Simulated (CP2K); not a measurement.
# AuH3O2 (SMILES [OH][Au-][OH2+]): GFN2-xTB

Aim: the vertical electron affinity of AuH3O2 at GFN2-xTB, from 2 runs. 

The calculation is run with CP2K 2026.2.

2 further runs of the same task are left out: 1 that didn't finish, 1 set aside as unsound or not needed.

## Step 1: Starting point

AuH3O2 has 6 atoms, charge 0, and is taken as a singlet. As SMILES, `[OH][Au-][OH2+]`. Geometry: relaxed at PBE0-D4/def2-TZVP. This is one conformer, not always the lowest.

Bond lengths: O1–Au2 1.937 Å, Au2–O3 2.127 Å, O1–H4 0.962 Å, O3–H5 0.963 Å, O3–H6 0.963 Å. Angles: O1–Au2–O3 177.3°, Au2–O1–H4 106.7°, Au2–O3–H5 110.8°, Au2–O3–H6 110.8°, H5–O3–H6 107.1°.

## Step 2: Energy and forces at GFN2-xTB

Contents of gas.inp:

```
&GLOBAL
   PROJECT_NAME gas
   RUN_TYPE ENERGY_FORCE
   PRINT_LEVEL MEDIUM
&END GLOBAL
&FORCE_EVAL
   METHOD QS
   &DFT
      CHARGE 0
      MULTIPLICITY 1
      &QS
         METHOD XTB
         EPS_DEFAULT 1.0E-10
         &XTB
            GFN_TYPE TBLITE
            &TBLITE
               METHOD GFN2
            &END TBLITE
            CHECK_ATOMIC_CHARGES F
         &END XTB
      &END QS
      ! isolated system
      &POISSON
         PERIODIC NONE
         POISSON_SOLVER ANALYTIC
      &END POISSON
      ! SCF settings
      &SCF
         SCF_GUESS ATOMIC
         EPS_SCF 1.0E-06
         MAX_SCF 150
         ADDED_MOS 8
         &DIAGONALIZATION
            ALGORITHM STANDARD
         &END DIAGONALIZATION
         &MIXING
            METHOD DIRECT_P_MIXING
            ALPHA 0.4
         &END MIXING
         &SMEAR ON
            METHOD FERMI_DIRAC
            ELECTRONIC_TEMPERATURE [K] 300
         &END SMEAR
      &END SCF
      ! extra output
      &PRINT
         &MOMENTS
            PERIODIC F
            REFERENCE COM
            MAX_MOMENT 1
         &END MOMENTS
         &MO ON
            ENERGIES T
            OCCUPATION_NUMBERS T
            NDIGITS 6
            &EACH
               QS_SCF 0
            &END EACH
            ADD_LAST NUMERIC
         &END MO
         &HIRSHFELD OFF
         &END HIRSHFELD
      &END PRINT
   &END DFT
   ! structure
   &SUBSYS
      &CELL
         ABC [angstrom] 11.3 12 9.9
         PERIODIC NONE
      &END CELL
      &COORD
         O     -1.831600    -1.437300    -0.639400
         Au    -0.336400    -0.320300    -0.121600
         O      1.245100     0.987600     0.437200
         H     -1.515600    -2.345800    -0.627800
         H      1.432300     1.617900    -0.266900
         H      1.006100     1.498000     1.218400
      &END COORD
      &TOPOLOGY
         &CENTER_COORDINATES
         &END CENTER_COORDINATES
      &END TOPOLOGY
   &END SUBSYS
   &PRINT
      &FORCES ON
      &END FORCES
   &END PRINT
&END FORCE_EVAL
```

Command:

```
$ OMP_NUM_THREADS=1 cp2k.psmp gas.inp > gas.out
```

The log of the run:

```text
CP2K| version string:                                       CP2K version 2026.2
[...]
 GLOBAL| Method name                                                        CP2K
[...]
 GLOBAL| Run type                                                   ENERGY_FORCE
[...]
                             - Atoms:                                          6
[...]
                             - Spherical basis functions:                     20
[...]
 Number of electrons:                                                         26
[...]
  *** SCF run converged in    12 steps ***
[...]
  Fermi energy:                                                -0.13398977801027
[...]
 TB_DIPOLE| Moment [Debye]          4.76544625       4.23768160       1.69974310
 TB_DIPOLE| Derivative [a.u.]       0.00000000       0.00000000       0.00000000
[...]
 ENERGY| Total FORCE_EVAL ( QS ) energy [hartree]            -13.512090265110579
 FORCES| Atomic forces [hartree/bohr]
 FORCES|   Atom     x               y               z               |f|
 FORCES|      1 -3.05216943E-03 -1.29008508E-02 -1.96850729E-03   1.34023397E-02
 FORCES|      2  2.38952985E-03  3.81534527E-03  9.98683638E-04   4.61129932E-03
 FORCES|      3  7.23236238E-03  6.94333538E-03  2.56892509E-03   1.03497028E-02
 FORCES|      4 -3.97352488E-03  6.41828614E-03 -5.72373319E-04   7.57039682E-03
 FORCES|      5 -1.09548276E-03 -2.10293146E-03 -1.22279746E-03   2.66788995E-03
 FORCES|      6 -1.50071517E-03 -2.17318452E-03  1.96069344E-04   2.64826739E-03
 FORCES| Sum     5.33427469E-17  8.06646416E-17 -1.39862080E-17
 FORCES| Total atomic force                                       9.77130855E-17
[...]
```

It took 0.46 s on 1 thread of Arm Neoverse N1, shared host; peak memory 0.14 GiB.

## Step 3: The doublet anion at the same level

Contents of calc.inp:

```
&GLOBAL
    PROJECT calc
    RUN_TYPE ENERGY_FORCE
    PRINT_LEVEL MEDIUM
&END GLOBAL

&FORCE_EVAL
    METHOD Quickstep
    &DFT
        CHARGE -1
        MULTIPLICITY 2
        UKS T
        # Quickstep
        &QS
            METHOD XTB
            EPS_DEFAULT 1.0E-10
            &XTB
                GFN_TYPE TBLITE
                &TBLITE
                    METHOD GFN2
                &END TBLITE
                CHECK_ATOMIC_CHARGES F
            &END XTB
        &END QS
        # isolated system
        &POISSON
            PERIODIC NONE
            POISSON_SOLVER ANALYTIC
        &END POISSON
        # SCF settings
        &SCF
            SCF_GUESS ATOMIC
            EPS_SCF 1.0E-06
            MAX_SCF 150
            ADDED_MOS 8
            &DIAGONALIZATION
                ALGORITHM STANDARD
            &END DIAGONALIZATION
            &MIXING
                METHOD DIRECT_P_MIXING
                ALPHA 0.4
            &END MIXING
            &SMEAR ON
                METHOD FERMI_DIRAC
                ELECTRONIC_TEMPERATURE [K] 300
            &END SMEAR
        &END SCF
        # extra output
        &PRINT
            &MOMENTS
                PERIODIC F
                REFERENCE COM
                MAX_MOMENT 1
            &END MOMENTS
            &MO ON
                ENERGIES T
                OCCUPATION_NUMBERS T
                NDIGITS 6
                &EACH
                    QS_SCF 0
                &END EACH
                ADD_LAST NUMERIC
            &END MO
            &HIRSHFELD OFF
            &END HIRSHFELD
        &END PRINT
    &END DFT
    # atoms, cell and kinds
    &SUBSYS
        # vacuum box
        &CELL
            ABC [angstrom] 11.3 12 9.9
            PERIODIC NONE
        &END CELL
        &COORD
            O     -1.831600    -1.437300    -0.639400
            Au    -0.336400    -0.320300    -0.121600
            O      1.245100     0.987600     0.437200
            H     -1.515600    -2.345800    -0.627800
            H      1.432300     1.617900    -0.266900
            H      1.006100     1.498000     1.218400
        &END COORD
        &TOPOLOGY
            &CENTER_COORDINATES
            &END CENTER_COORDINATES
        &END TOPOLOGY
    &END SUBSYS
    # extra output
    &PRINT
        &FORCES ON
        &END FORCES
    &END PRINT
&END FORCE_EVAL
```

Command:

```
$ OMP_NUM_THREADS=1 cp2k.psmp calc.inp > calc.out
```

The log of the run:

```text
CP2K| version string:                                       CP2K version 2026.2
[...]
 GLOBAL| Method name                                                        CP2K
[...]
 GLOBAL| Run type                                                   ENERGY_FORCE
[...]
 *** WARNING in qs_environment.F:2191 :: More ADDED_MOs requested for beta ***
 *** spin than available.                                                  ***
[...]
                             - Atoms:                                          6
[...]
                             - Spherical basis functions:                     20
[...]
 Number of electrons:                                                         14
[...]
  *** SCF run converged in    11 steps ***
[...]
  Fermi energy:                                                 0.16225593617833
[...]
 TB_DIPOLE| Moment [Debye]          3.29338053       2.55732085       1.14473378
 TB_DIPOLE| Derivative [a.u.]       0.00000000       0.00000000       0.00000000
[...]
 ENERGY| Total FORCE_EVAL ( QS ) energy [hartree]            -13.483006208780111
 FORCES| Atomic forces [hartree/bohr]
 FORCES|   Atom     x               y               z               |f|
 FORCES|      1 -7.57934403E-02 -4.73126736E-02 -2.54643550E-02   9.29062326E-02
 FORCES|      2  2.08448451E-02  1.80880368E-03  6.08538214E-03   2.17901632E-02
 FORCES|      3  4.61219815E-02 -6.33577757E-02  8.15999049E-03   7.87910551E-02
 FORCES|      4 -4.28811935E-04 -8.53484336E-03 -8.50485182E-04   8.58782603E-03
 FORCES|      5  3.45111945E-02  6.71260626E-02 -9.80920167E-02   1.23769845E-01
 FORCES|      6 -2.52557688E-02  5.02704265E-02  1.10161484E-01   1.23695280E-01
 FORCES| Sum    -2.08166817E-17  1.38777878E-17 -2.77555756E-17
 FORCES| Total atomic force                                       3.73670873E-17
[...]
```

It took 0.47 s on 1 thread of Arm Neoverse N1, shared host; peak memory 0.14 GiB.

## Step 4: Summary of results

Level: GFN2-xTB.

| quantity | value |
| --- | --- |
| singlet AuH3O2: total energy | -13.51209 Eh |
| singlet AuH3O2: dipole moment (from atomic charges alone) | 6.60 D |
| singlet AuH3O2: HOMO energy | -8.60 eV |
| singlet AuH3O2: LUMO energy | -2.75 eV |
| singlet AuH3O2: HOMO–LUMO gap | 5.85 eV |
| singlet AuH3O2: largest force on an atom | 0.689 eV/Å |
| doublet anion: total energy | -13.48301 Eh |
| doublet anion: HOMO energy (highest over α and β) | 4.28 eV |
| doublet anion: LUMO energy (lowest over α and β) | 4.55 eV |
| doublet anion: largest force on an atom | 6.365 eV/Å |
| vertical electron affinity (to the doublet anion) | -0.791 eV |

The anion lies 0.79 eV (18.3 kcal/mol) above the neutral: the electron isn't bound at this level. The largest force (singlet AuH3O2) is 0.69 eV/Å: the shape isn't a stationary point for this species at this level. xTB total energies overstate such differences by several eV unless an empirical shift is taken off; none is applied here. The dipole (singlet AuH3O2) comes from point charges on the atoms alone, without atomic dipoles, so it is partial. The HOMO (doublet anion) lies at positive energy, 4.28 eV: the electron is unbound at this level or held by a compact basis; values depend on the basis.
